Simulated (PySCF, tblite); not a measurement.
# C5H12AsB: geometry, infrared bands and NMR shifts

Wanted: the infrared bands and NMR shifts of C5H12AsB (`CCB([AsH2])C1CC1`), by calculation.

Programs: tblite 0.8.0 and PySCF 2.14.0, with density-fitted response routines of our own. Each step states its level of theory. These are calculated values for one molecule in the gas phase, unless marked as measured. Atoms count from 0, in the outputs and in this text.

## Step 1: Starting geometry

19 atoms, charge 0, multiplicity 1; geometry from: force field or distance geometry start.

Bonds of the start (Å): C0–C1 1.54, C1–B2 1.59, B2–As3 2.05, B2–C4 1.61, C4–C5 1.52, C5–C6 1.52, C6–C4 1.51, C0–H7 1.11, C0–H8 1.11, C0–H9 1.10, C1–H10 1.10, C1–H11 1.11, As3–H12 1.58, As3–H13 1.56, C4–H14 1.12, C5–H15 1.12, C5–H16 1.10, C6–H17 1.11, C6–H18 1.11.

## Step 2: Relaxing the molecule with GFN2-xTB

What the job is given:

```
{"job": {"kind": "relax", "xc": "GFN2-xTB", "basis": "xTB"}, "charge": 0, "multiplicity": 1}
C      2.291600    -0.836600     0.050300
C      1.379500    -0.230800    -1.035400
B      0.238300     0.657600    -0.380500
As     0.715900     2.416200     0.550200
C     -1.308700     0.289200    -0.616800
C     -1.728800    -1.109400    -0.197800
C     -2.115700     0.092300     0.645800
H      1.696700    -1.463400     0.749500
H      2.795500    -0.034300     0.629200
H      3.056100    -1.467400    -0.422500
H      1.988500     0.394000    -1.710000
H      0.926900    -1.060200    -1.617800
H      0.964200     1.665100     1.920100
H     -0.765600     2.726100     0.922000
H     -1.884000     0.739000    -1.465500
H     -0.941800    -1.742800     0.282500
H     -2.563000    -1.535900    -0.776600
H     -1.565300     0.146200     1.612700
H     -3.190300     0.364300     0.571100
```

Started as:

```sh
$ OMP_NUM_THREADS=1 python probes_run.py task.json out
```

This one command runs all jobs of the session in turn.

The log of the run:

```text
step      E/eV     max force
  0    -553.77310    1.427
  1    -553.92600    0.978
  2    -554.07408    0.432
  3    -554.08925    0.355
  4    -554.12052    0.264
  5    -554.12681    0.194
  6    -554.13444    0.124
  7    -554.13674    0.102
  8    -554.13826    0.082
  9    -554.13907    0.067
 10    -554.14009    0.074
 11    -554.14117    0.079
 12    -554.14228    0.076
 13    -554.14318    0.074
 14    -554.14396    0.072
 15    -554.14480    0.091
 16    -554.14573    0.098
 17    -554.14656    0.078
 18    -554.14718    0.053
 19    -554.14759    0.046
 20    -554.14792    0.059
 21    -554.14823    0.066
 22    -554.14858    0.055
 23    -554.14895    0.063
 24    -554.14935    0.068
 25    -554.14972    0.051
 26    -554.15004    0.041
 27    -554.15030    0.037
 28    -554.15053    0.036
 29    -554.15079    0.041
 30    -554.15110    0.046
 31    -554.15147    0.047
 32    -554.15182    0.037
 33    -554.15210    0.034
 34    -554.15232    0.033
 35    -554.15257    0.037
 36    -554.15286    0.040
 37    -554.15318    0.041
 38    -554.15350    0.051
 39    -554.15384    0.057
 40    -554.15429    0.059
 41    -554.15493    0.055
 42    -554.15574    0.073
 43    -554.15667    0.090
 44    -554.15768    0.077
 45    -554.15878    0.075
 46    -554.15997    0.083
 47    -554.16126    0.083
 48    -554.16281    0.101
 49    -554.16479    0.130
 50    -554.16732    0.168
 51    -554.17013    0.164
 52    -554.17246    0.141
 53    -554.16673    0.240
 54    -554.17516    0.103
 55    -554.17616    0.077
 56    -554.17931    0.098
 57    -554.18103    0.139
 58    -554.18348    0.137
 59    -554.18526    0.107
 60    -554.18680    0.105
 61    -554.18854    0.076
 62    -554.19007    0.077
 63    -554.19085    0.064
 64    -554.19175    0.073
 65    -554.19277    0.069
 66    -554.19414    0.103
 67    -554.19532    0.089
 68    -554.19622    0.063
 69    -554.19679    0.053
 70    -554.19733    0.047
 71    -554.19782    0.042
 72    -554.19839    0.048
 73    -554.19908    0.056
 74    -554.19994    0.070
 75    -554.20100    0.070
 76    -554.20211    0.065
 77    -554.20344    0.091
 78    -554.20458    0.109
 79    -554.20632    0.098
 80    -554.20814    0.082
 81    -554.20948    0.095
 82    -554.21214    0.097
 83    -554.21507    0.109
 84    -554.21841    0.153
 85    -554.21912    0.145
 86    -554.22322    0.161
 87    -554.22532    0.103
 88    -554.22880    0.094
 89    -554.23369    0.115
 90    -554.23779    0.116
 91    -554.24038    0.140
 92    -554.24143    0.200
 93    -554.24486    0.196
 94    -554.24811    0.138
 95    -554.25334    0.105
 96    -554.25682    0.268
 97    -554.25985    0.125
 98    -554.26202    0.124
 99    -554.26510    0.099
100    -554.26716    0.123
101    -554.26928    0.166
102    -554.27165    0.199
103    -554.27428    0.149
104    -554.27811    0.168
105    -554.28314    0.176
106    -554.29036    0.234
107    -554.29697    0.158
108    -554.29702    0.343
109    -554.30401    0.160
110    -554.30660    0.170
111    -554.30930    0.096
112    -554.31360    0.116
113    -554.31615    0.138
114    -554.31850    0.141
115    -554.32054    0.108
116    -554.32216    0.052
117    -554.32303    0.054
118    -554.32349    0.044
119    -554.32386    0.043
120    -554.32433    0.047
121    -554.32493    0.051
122    -554.32548    0.050
123    -554.32597    0.055
124    -554.32653    0.048
125    -554.32724    0.051
126    -554.32808    0.066
127    -554.32889    0.068
128    -554.32960    0.070
129    -554.33034    0.066
130    -554.33141    0.071
131    -554.33300    0.085
132    -554.33497    0.112
133    -554.33677    0.094
134    -554.33809    0.069
135    -554.33882    0.079
136    -554.33972    0.070
137    -554.34083    0.061
138    -554.34169    0.056
139    -554.34230    0.048
140    -554.34279    0.045
141    -554.34325    0.036
142    -554.34362    0.037
143    -554.34389    0.038
144    -554.34408    0.031
145    -554.34424    0.025
146    -554.34439    0.040
147    -554.34459    0.039
148    -554.34484    0.036
149    -554.34528    0.040
150    -554.34547    0.040
151    -554.34578    0.037
152    -554.34601    0.034
153    -554.34626    0.032
154    -554.34648    0.032
155    -554.34674    0.036
156    -554.34703    0.043
157    -554.34741    0.052
158    -554.34787    0.059
159    -554.34841    0.055
160    -554.34893    0.049
161    -554.34932    0.043
162    -554.34955    0.031
163    -554.34968    0.026
164    -554.34979    0.023
165    -554.34989    0.018
166    -554.34997    0.016
167    -554.35002    0.014
168    -554.35006    0.017
169    -554.35010    0.018
170    -554.35014    0.015
171    -554.35018    0.012
172    -554.35022    0.012
173    -554.35025    0.013
174    -554.35029    0.015
175    -554.35033    0.014
176    -554.35039    0.020
177    -554.35050    0.026
178    -554.35068    0.036
179    -554.35093    0.042
180    -554.35126    0.041
181    -554.35164    0.049
182    -554.35200    0.044
183    -554.35226    0.027
184    -554.35244    0.043
185    -554.35258    0.046
186    -554.35278    0.032
187    -554.35312    0.032
188    -554.35339    0.029
189    -554.35382    0.029
190    -554.35410    0.037
191    -554.35424    0.025
192    -554.35439    0.028
193    -554.35453    0.029
194    -554.35467    0.028
195    -554.35476    0.023
196    -554.35488    0.025
197    -554.35501    0.027
198    -554.35517    0.028
199    -554.35531    0.027
200    -554.35543    0.020
201    -554.35551    0.019
202    -554.35557    0.016
203    -554.35561    0.011
204    -554.35563    0.013
205    -554.35565    0.012
206    -554.35566    0.009
```

The steps of the relaxation: (not every step is listed)

| step | energy from step 0 (eV) | largest force (eV/Å) |
| --- | --- | --- |
| 0 | 0.0000 | 1.4266 |
| 1 | -0.1529 | 0.9777 |
| 2 | -0.3010 | 0.4323 |
| 3 | -0.3161 | 0.3547 |
| 4 | -0.3474 | 0.2643 |
| 5 | -0.3537 | 0.1941 |
| 6 | -0.3613 | 0.1240 |
| 7 | -0.3636 | 0.1017 |
| 8 | -0.3652 | 0.0823 |
| 27 | -0.3772 | 0.0370 |
| 46 | -0.3869 | 0.0827 |
| 65 | -0.4197 | 0.0687 |
| 84 | -0.4453 | 0.1531 |
| 103 | -0.5012 | 0.1493 |
| 122 | -0.5524 | 0.0496 |
| 141 | -0.5702 | 0.0364 |
| 160 | -0.5758 | 0.0490 |
| 179 | -0.5778 | 0.0424 |
| 198 | -0.5821 | 0.0281 |
| 201 | -0.5824 | 0.0194 |
| 202 | -0.5825 | 0.0158 |
| 203 | -0.5825 | 0.0112 |
| 204 | -0.5825 | 0.0135 |
| 205 | -0.5825 | 0.0124 |
| 206 | -0.5826 | 0.0090 |

Close pairs (by a distance rule), those that changed most:

| bond | before (Å) | after (Å) | change (Å) |
| --- | --- | --- | --- |
| As3–H12 | 1.582 | 1.500 | -0.082 |
| B2–C4 | 1.608 | 1.551 | -0.057 |
| As3–H13 | 1.559 | 1.504 | -0.055 |
| C5–H15 | 1.119 | 1.079 | -0.039 |
| C5–C6 | 1.518 | 1.481 | -0.038 |
| C6–H17 | 1.114 | 1.080 | -0.034 |
| C6–H18 | 1.111 | 1.080 | -0.031 |
| C4–H14 | 1.120 | 1.091 | -0.029 |

The end geometry stands in the next job.

## Step 3: Infrared spectrum with GFN2-xTB

What the job is given:

```
{"job": {"kind": "ir", "xc": "GFN2-xTB", "basis": "xTB"}, "charge": 0, "multiplicity": 1}
C      2.527272    -0.506363     0.169193
C      1.077215    -0.668611    -0.291525
B      0.149043     0.601587    -0.112089
As     0.942941     2.447532     0.102307
C     -1.389931     0.456444    -0.232974
C     -2.051396    -0.674323    -1.001993
C     -2.132823    -0.666495     0.476345
H      2.567311    -0.313411     1.241156
H      2.997958     0.334315    -0.345038
H      3.111064    -1.402478    -0.036617
H      1.089277    -0.899012    -1.364978
H      0.656653    -1.558128     0.187343
H      1.619266     2.122940     1.401660
H     -0.237985     2.998095     0.853190
H     -1.963797     1.383519    -0.261344
H     -1.411909    -1.401402    -1.478916
H     -2.938110    -0.436682    -1.570926
H     -1.547213    -1.385117     1.029986
H     -3.074639    -0.423159     0.945639
```

The log of the run:

```text
mode    cm-1     km/mol
  1      51.3      0.03
  2      58.2      0.26
  3     109.9      0.67
  4     151.4      0.41
  5     175.1      0.26
  6     192.0      0.12
  7     252.0      0.26
  8     256.3      0.65
  9     343.5      2.29
 10     392.1     13.99
 11     519.9      0.20
 12     598.5     25.30
 13     683.8     38.48
 14     731.9     27.94
 15     805.4      0.21
 16     862.1     27.36
 17     869.5     15.06
 18     905.7      0.68
 19     946.0     23.69
 20     965.7      2.74
 21    1001.9    115.64
 22    1017.0    154.24
 23    1057.0     45.20
 24    1059.5      6.79
 25    1067.4      1.15
 26    1081.4      1.79
 27    1112.7      0.05
 28    1150.9     43.76
 29    1163.8      0.49
 30    1235.8      1.13
 31    1270.5      1.99
 32    1314.2      8.41
 33    1354.2     40.31
 34    1409.8      0.53
 35    1440.5      0.56
 36    1465.3      7.22
 37    1486.8      5.64
 38    1494.6      6.58
 39    1506.2      3.73
 40    1893.1    697.06
 41    1910.0    709.17
 42    2903.5     34.38
 43    2949.1     20.25
 44    2958.7     56.34
 45    2974.0     68.74
 46    3002.1     49.46
 47    3013.9     43.72
 48    3080.4     11.95
 49    3081.8     21.48
 50    3087.2     27.51
 51    3102.9     63.22
```

Which atoms move in the most intense modes:

| cm⁻¹ | km/mol | atoms |
| --- | --- | --- |
| 1002 | 115.6 | C4 24 %, C5 16 %, C6 15 % |
| 1017 | 154.2 | H12 40 %, H13 40 % |
| 1893 | 697.1 | H13 98 % |
| 1910 | 709.2 | H12 98 % |
| 2959 | 56.3 | H14 92 % |
| 2974 | 68.7 | H8 89 % |
| 3002 | 49.5 | H7 81 %, H9 10 % |
| 3103 | 63.2 | H15 43 %, H17 17 %, H16 15 %, H18 14 % |

## Step 4: NMR shieldings: PBE0/pcSseg-1

The job, as its differences from that of step 3:

```diff
@@ -1,2 +1,2 @@
-{"job": {"kind": "ir", "xc": "GFN2-xTB", "basis": "xTB"}, "charge": 0, "multiplicity": 1}
+{"job": {"kind": "nmr", "xc": "PBE0", "basis": "pcSseg-1"}, "charge": 0, "multiplicity": 1}
 C      2.527272    -0.506363     0.169193
```

Level: GIAO PBE0/pcSseg-1 NMR shielding, non-relativistic, gas phase.

The log of the run:

```text
coarse grid: 68080 points
cycle   1  E = -2457.5757645680  dE = -1.509e-01  |g| = 7.770e-01  |ddm| = 3.880e+00
cycle   2  E = -2457.5652601663  dE =  1.050e-02  |g| = 6.548e-01  |ddm| = 9.150e-01
cycle   3  E = -2457.6333862863  dE = -6.813e-02  |g| = 1.280e-01  |ddm| = 6.382e-01
cycle   4  E = -2457.6375028865  dE = -4.117e-03  |g| = 2.837e-02  |ddm| = 1.749e-01
cycle   5  E = -2457.6377227938  dE = -2.199e-04  |g| = 8.359e-03  |ddm| = 4.054e-02
cycle   6  E = -2457.6377416065  dE = -1.881e-05  |g| = 1.674e-03  |ddm| = 9.898e-03
cycle   7  E = -2457.6377422457  dE = -6.393e-07  |g| = 5.187e-04  |ddm| = 2.107e-03
final grid: 144792 points
cycle   8  E = -2457.6377531396  dE = -6.294e-08  |g| = 5.857e-04  |ddm| = 2.495e-03
cycle   9  E = -2457.6377530990  dE =  4.067e-08  |g| = 7.120e-04  |ddm| = 1.164e-03
cycle  10  E = -2457.6377532271  dE = -1.281e-07  |g| = 5.737e-05  |ddm| = 6.509e-04
cycle  11  E = -2457.6377532280  dE = -8.813e-10  |g| = 7.970e-06  |ddm| = 7.078e-05
converged SCF energy = -2457.6377532280

GIAO shielding tensors (ppm)
atom      isotropic    diamagn.    paramagn.     s11        s22        s33       span
  0 C      172.343     246.039     -73.696    162.908    171.892    182.230     19.322
  1 C      164.762     253.743     -88.982    143.600    167.479    183.206     39.607
  2 B       -4.329     187.106    -191.436    -82.631    -39.885    109.528    192.159
  3 As    1810.539    2879.107   -1068.568   1672.394   1773.593   1985.631    313.237
  4 C      165.907     252.321     -86.414    118.048    166.748    212.926     94.878
  5 C      173.213     253.855     -80.643    149.103    173.086    197.449     48.346
  6 C      171.768     252.702     -80.935    144.560    173.668    197.074     52.514
  7 H       30.617      30.328       0.289     26.855     29.213     35.782      8.928
  8 H       30.326      29.721       0.605     25.259     31.047     34.672      9.413
  9 H       30.410      28.132       2.278     24.938     28.199     38.093     13.155
 10 H       30.923      32.306      -1.383     24.747     31.914     36.108     11.361
 11 H       30.472      33.939      -3.466     24.211     31.986     35.219     11.008
 12 H       28.771      30.481      -1.710     21.262     25.310     39.741     18.480
 13 H       29.028      30.891      -1.863     21.745     25.162     40.177     18.432
 14 H       30.247      33.034      -2.786     22.523     30.385     37.834     15.312
 15 H       30.877      32.678      -1.801     24.572     29.547     38.511     13.939
 16 H       30.671      30.390       0.281     24.841     26.522     40.651     15.810
 17 H       30.879      32.696      -1.817     25.063     29.182     38.391     13.328
 18 H       30.567      30.446       0.121     24.803     26.389     40.507     15.703
```

Wall time 31 s (1 thread of Intel Xeon 6975P-C, shared host); peak memory 0.89 GiB.

Shifts follow as δ = σ(reference) − σ, with reference shieldings (ppm) from runs at the same level and on the same kind of geometry: ¹H TMS 31.72, ¹³C TMS 186.9, ¹¹B BF3·OEt2 100.1, ⁷⁵As AsH3 1989. The references are single molecules in the gas phase. Shifts against hydride references such as AlH4− lie on their own scale. Atoms listed in one row are averaged.

| atoms | environment | σ (ppm) | δ (ppm) |
| --- | --- | --- | --- |
| C1 | sp3 CH2 bonded to B | 164.8 | 22.2 |
| C4 | three-membered-ring carbon | 165.9 | 21.0 |
| C0 | methyl carbon | 172.3 | 14.6 |
| C5, C6 | three-membered-ring carbon | 172.5 | 14.4 |
| H12, H13 | hydrogen on an arsenic bonded to B | 28.90 | 2.82 |
| H14 | hydrogen on a three-membered-ring carbon | 30.25 | 1.47 |
| H7, H8, H9 | hydrogen on a methyl carbon | 30.45 | 1.27 |
| H16, H18 | hydrogen on a three-membered-ring carbon | 30.62 | 1.10 |
| H10, H11 | hydrogen on an sp3 CH2 bonded to B | 30.70 | 1.02 |
| H15, H17 | hydrogen on a three-membered-ring carbon | 30.88 | 0.84 |
| B2 | boron bonded to 2 C, As | -4.3 | 104.4 |
| As3 | arsenic bonded to B, 2 H | 1811 | 178 |

The run also stored atomic charges by several schemes (e):

| atoms | Mulliken | IAO | Hirshfeld | ESP fit |
| --- | --- | --- | --- | --- |
| C0 | -0.27 | -0.40 | -0.12 | -0.46 |
| C1 | -0.53 | -0.39 | -0.14 | 0.06 |
| B2 | 0.56 | 0.11 | 0.13 | 0.31 |
| As3 | -0.29 | 0.08 | 0.04 | -0.29 |
| C4 | -0.48 | -0.27 | -0.12 | -0.38 |
| C5, C6 | -0.20 | -0.26 | -0.08 | -0.27 |

Mayer bond orders: C0–C1 1.07, C1–B2 0.98, B2–As3 1.01, B2–C4 0.97, C4–C5 0.94, C5–C6 1.00, C6–C4 0.93.

Ring of atoms C4, C5, C6: NICS(0) -43.5, NICS(1) -7.7, NICS(1)zz -24.3 ppm (means of both faces).

In rings of three or four atoms NICS is ruled by the nearby σ bonds, so it says little on aromaticity.

The fields below are evaluated on a grid from the run's orbitals.

Frontier orbitals at PBE0/pcSseg-1, with the share of their density that lies nearest to each atom:

| orbital | energy (eV) | lies on |
| --- | --- | --- |
| HOMO | -6.98 | As3 52 %; B2 16 %; H12, H13 about 7 % each |
| LUMO | -0.96 | B2 54 %; As3 8 %; H10, H12 about 6 % each |

ELF in a plane through or near 6 of the atoms.

Values, 10 rows by 14 columns:
```
0.00 0.00 0.00 0.00 0.00 0.00 0.00 0.00 0.00 0.00 0.00 0.00 0.00 0.00
0.00 0.00 0.00 0.00 0.00 0.00 0.00 0.00 0.00 0.00 0.00 0.00 0.00 0.00
0.00 0.00 0.00 0.04 0.01 0.00 0.01 0.00 0.00 0.00 0.00 0.00 0.00 0.00
0.00 0.00 0.74 1.00 0.85 0.09 0.40 0.10 0.29 0.72 0.11 0.02 0.00 0.00
0.00 0.00 0.10 0.63 0.21 0.73 0.27 0.17 0.10 0.51 0.65 0.31 0.01 0.00
0.00 0.00 0.22 0.79 0.44 0.15 0.33 0.31 0.22 0.50 0.06 0.02 0.00 0.00
0.00 0.00 0.00 0.03 0.40 0.41 0.77 0.40 0.58 0.99 0.46 0.00 0.00 0.00
0.00 0.00 0.00 0.23 0.71 0.24 0.47 0.95 0.03 0.24 0.03 0.00 0.00 0.00
0.00 0.00 0.00 0.01 0.08 0.14 0.77 0.98 0.27 0.00 0.00 0.00 0.00 0.00
0.00 0.00 0.00 0.00 0.00 0.00 0.00 0.00 0.00 0.00 0.00 0.00 0.00 0.00
```
The map spans 11.5 Å across and 11.5 Å up, centred on the molecule. Atoms in the plane (x, y in Å): C0 (-2.5, 0.7), C1 (-1.0, 0.8), B2 (-0.2, -0.5), C4 (1.4, -0.5), H9 (-2.9, 1.7), H13 (-0.1, -3.1).

On the surface of density 0.002 e/bohr³ the electrostatic potential runs from -0.75 V near As3 to 0.78 V near H17.

## Step 5: Outcome

| quantity | value |
| --- | --- |
| strongest single infrared mode (GFN2-xTB) | 1910 cm⁻¹, 709 km/mol |
| zero-point energy (GFN2-xTB) | 96.5 kcal/mol |
| ¹³C shifts against TMS (PBE0/pcSseg-1, means over atoms taken as alike) | 22.2, 21.0, 14.6, 14.4 ppm |
| ¹H shifts against TMS (PBE0/pcSseg-1, means over atoms taken as alike) | 2.82, 1.47, 1.27, 1.10, 1.02, 0.84 ppm |
| ¹¹B shifts against BF3·OEt2 (PBE0/pcSseg-1) | 104.4 ppm |
| ⁷⁵As shifts against AsH3 (PBE0/pcSseg-1) | 178 ppm |
| surface potential, least and greatest | -0.75 V and 0.78 V |

The optimisation took 206 steps and gained 0.583 eV; among the close pairs (by a distance rule), As3–H12 changed most, from 1.582 to 1.500 Å. No mode is imaginary among the 51: a minimum at this level. The strongest single mode, at 1910 cm⁻¹, moves mainly H12. GFN2-xTB is a fitted tight-binding method: band positions and strengths are rough. Its intensities can rank the bands wrongly. At PBE0/pcSseg-1: The largest span, 313 ppm, is at As3, where the paramagnetic term is -1069 ppm. By nearest atom (PBE0/pcSseg-1), the HOMO sits on As3 52 %; B2 16 % and the LUMO on B2 54 %; As3 8 %. Spin-orbit coupling is left out, which matters for shieldings and couplings at and beside the heavy atoms.
